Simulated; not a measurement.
**OSi: interaction energy of a dimer with the counterpoise correction**

How strongly do two molecules of OSi bind, and how much of that is basis error? A script is to give the interaction energy of a dimer with the counterpoise correction; the system is OSi.

Program: an electronic-structure code through its Python package. Level of theory: MP2/cc-pVDZ. These are calculated values, not measurements.

### 1 Starting point

Bond lengths: O1–Si2 1.535 Å.

No structure file is read: the coordinates are typed or built in the script.

### 2 The code

Contents of osi_dimer.py:

```python
"""Interaction energy of two OSi molecules, with the counterpoise correction."""

import dft as az

FIRST = [
    ("O", (-0.6519, 0.2355, -0.3296)),
    ("Si", (0.6519, -0.2355, 0.3296)),
]
SECOND = [
    ("O", (-1.551, 1.3248, 2.8512)),
    ("Si", (-1.4532, -0.0716, 3.4811)),
]

def energy(atoms, ghosts=()):
    molecule = az.Crystal.molecule()
    for symbol, xyz in atoms:
        molecule = molecule.atom(symbol, xyz)
    calc = (
        molecule.calculation()
        .basis(gaussian="cc-pVDZ")
        .correlation("MP2")
    )
    deck = calc.input()
    if ghosts:
        deck = deck.set(az.key.basis.gaussian.ghost_atoms, [{"symbol": s, "position_ang": list(xyz)} for s, xyz in ghosts])
    return az.Session.from_dict(deck).plan().execute().report["free_energy_ev"]

# monomers in their own basis and in the basis of the dimer
both = energy(FIRST + SECOND)
alone = energy(FIRST) + energy(SECOND)
ghosted = energy(FIRST, SECOND) + energy(SECOND, FIRST)
print(f"dimer {both:.6f} eV")
print(f"interaction, uncorrected   {96.485332 * (both - alone):8.3f} kJ/mol")
print(f"interaction, counterpoise  {96.485332 * (both - ghosted):8.3f} kJ/mol")
print(f"basis-set superposition    {96.485332 * (alone - ghosted):8.3f} kJ/mol")
```

### 3 The calls as engine input

The engine receives this input (first run):

```yaml
crystal:
  periodic: [false, false, false]
  atoms:
    - { symbol: O, position_ang: [-0.6519, 0.2355, -0.3296] }
    - { symbol: Si, position_ang: [0.6519, -0.2355, 0.3296] }
    - { symbol: O, position_ang: [-1.551, 1.3248, 2.8512] }
    - { symbol: Si, position_ang: [-1.4532, -0.0716, 3.4811] }
basis:
  gaussian:
    orbitals: cc-pVDZ
correlation:
  method: mp2
```

### 4 Running it

Launch:

```sh
$ python osi_dimer.py
```

Log:

```text
dimer -19813.386218 eV
interaction, uncorrected      2.927 kJ/mol
interaction, counterpoise     6.105 kJ/mol
basis-set superposition       3.177 kJ/mol
```

It took 2.6 s on 1 thread of Arm Neoverse V1, shared host; peak memory 0.16 GiB.

### 5 What changed from run to run

The engine's inputs for some of the other runs:

Run 2, against run 1:

```diff
@@ -6,2 +5,0 @@
-    - { symbol: O, position_ang: [-1.551, 1.3248, 2.8512] }
-    - { symbol: Si, position_ang: [-1.4532, -0.0716, 3.4811] }
```

Run 3, against run 1:

```diff
@@ -4,2 +3,0 @@
-    - { symbol: O, position_ang: [-0.6519, 0.2355, -0.3296] }
-    - { symbol: Si, position_ang: [0.6519, -0.2355, 0.3296] }
```

Run 5, against run 1:

```diff
@@ -4,2 +3,0 @@
-    - { symbol: O, position_ang: [-0.6519, 0.2355, -0.3296] }
-    - { symbol: Si, position_ang: [0.6519, -0.2355, 0.3296] }
@@ -10,0 +9,3 @@
+    ghost_atoms:
+      - { symbol: O, position_ang: [-0.6519, 0.2355, -0.3296] }
+      - { symbol: Si, position_ang: [0.6519, -0.2355, 0.3296] }
```

Lines on the test bed's own set-up are left out of the output.

### 6 The engine's runs

The 5 runs, in the order started:

```csv
run,system,ghost atoms,energy (eV),iterations in all,CPU time (s)
1,O2Si2,not set,-19813.3862,16,0.95
2,OSi,not set,-9906.7083,13,0.13
3,OSi,not set,-9906.7083,13,0.2
4,OSi,a list of 2,-9906.7213,12,0.38
5,OSi,a list of 2,-9906.7282,12,0.37
```

Totals carry meaning only in balanced differences at one level of theory.

### 7 Summary of results

```
                        quantity         value
 interaction energy, uncorrected  2.927 kJ/mol
interaction energy, counterpoise  6.105 kJ/mol
                   runs compared             5
```

**Reading.** The pair is unbound at this geometry and level. Uncorrected it is 2.927 kJ/mol, with the counterpoise correction 6.105 kJ/mol; the difference, 3.18 kJ/mol, is the superposition error. The pose is repulsive. The dimer is a generated trial pose of unrelaxed monomers, not a minimum, so the figure is no binding energy, and the basis set is small.
